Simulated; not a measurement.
Task: a geometry optimisation of CH8BNSi, SMILES NCB[SiH3], with the program's Python interface. Give the script and its output. Settings: B3LYP, def2-SVP basis, multiplicity 1.

Input file `ch8bnsi.xyz`:
```text
12

N    -2.00220    0.59030    0.62240
C    -0.87630    0.47650   -0.23620
B     0.16960   -0.44920    0.46760
Si    1.95620   -0.84300   -0.40630
H    -1.79670    1.24830    1.39750
H    -2.77280    1.16640    0.05540
H    -0.39280    1.47440   -0.44500
H    -1.12680    0.02050   -1.20230
H    -0.00720   -0.88350    1.59560
H     2.99960   -0.36980    0.44840
H     1.98950   -2.30720   -0.56700
H     1.93690   -0.17880   -1.69600
```

`ch8bnsi_opt.py`:
```python
"""Minimum-energy structure of CH8BNSi."""

from dataclasses import dataclass

import dft as az
import numpy as np


@dataclass(frozen=True)
class RunConfig:
    basis: str = "def2-SVP"
    functional: str = "b3lyp"


opts = RunConfig()

ch8bnsi = az.Crystal.molecule_from_extxyz("ch8bnsi.xyz")

model = (
    ch8bnsi.calculation()
    .basis(gaussian=opts.basis)  # atom-centred Gaussian functions
    .functional(opts.functional)
)
symbols = [site.symbol for site in ch8bnsi.cartesian_sites]
start = np.array([site.position_ang for site in ch8bnsi.cartesian_sites], dtype=float)
report = model.relax(force_tolerance=0.005).run().report
end = np.array(report["positions_ang"])

print(f"E = {report['free_energy_ev']:.6f} eV = {report['free_energy_ev'] / 27.211386246:.7f} Ha")
print("converged:", report["converged"], " doubts:", report["published_state_doubts"] or "none")

print("final positions (A) and the move of each atom")
for symbol, xyz, old in zip(symbols, end, start):
    print(f"{symbol:2s} {xyz[0]:10.5f} {xyz[1]:10.5f} {xyz[2]:10.5f}   {np.linalg.norm(xyz - old):7.4f}")

charges = report["charge_distribution"]
dipole = np.array(charges["dipole_moment_e_ang"]) * 4.803205
print("dipole (D): {:.3f} {:.3f} {:.3f}, length {:.3f}".format(*dipole, np.linalg.norm(dipole)))
print("atom  Mulliken   Lowdin")
for symbol, m, l in zip(symbols, charges["mulliken_charges_e"], charges["lowdin_charges_e"]):
    print(f"{symbol:4s} {m:9.3f} {l:8.3f}")
```

```console
$ python ch8bnsi_opt.py
E = -11206.478883 eV = -411.8305029 Ha
converged: True  doubts: none
final positions (A) and the move of each atom
N    -1.98631    0.14078    0.22153    0.6025
C    -0.84472    0.70840   -0.13754    0.2540
B     0.46640    0.68010    0.64432    1.1809
Si    1.43822   -0.80398   -0.42105    0.5197
H    -2.05742   -0.30965    1.13049    1.6020
H    -2.79267    0.07646   -0.39131    1.1781
H     1.19986    1.62524    0.40661    1.8123
H    -0.89980    1.16980   -1.13492    1.1734
H     0.38840    0.27802    1.79522    1.2432
H     2.80963   -0.97918    0.15066    0.7043
H     0.75150   -2.13810   -0.34815    1.2685
H     1.60392   -0.50299   -1.88176    0.5005
dipole (D): -5.274 -0.149 -0.859, length 5.346
atom  Mulliken   Lowdin
N       -0.053    0.282
C        0.133    0.131
B       -0.282   -0.637
Si       0.287    0.378
H        0.149    0.039
H        0.138    0.028
H       -0.040    0.013
H        0.044    0.027
H       -0.057   -0.005
H       -0.089   -0.072
H       -0.119   -0.093
H       -0.110   -0.089
```

Notes:
- Total energies depend on the basis set; only differences at equal settings carry meaning.
- The end point is the stationary point reached from this start; no frequency run checks that it is a minimum, and the basis set is modest.
- The Löwdin charges here are taken after orthogonalising the functions within each atom; they differ from plain Löwdin charges, and their signs can be unphysical.
- b3lyp holds the VWN-RPA fit, as in Gaussian; the form of ORCA and Turbomole is b3lyp5.
- The bonding changed during the relaxation, so the end is another isomer than the start names.
- Timing: 4 min on 1 thread of Arm Neoverse V2 (shared host), peak memory 0.27 GiB.

(Lines on the test bed's own set-up are left out of the output.)
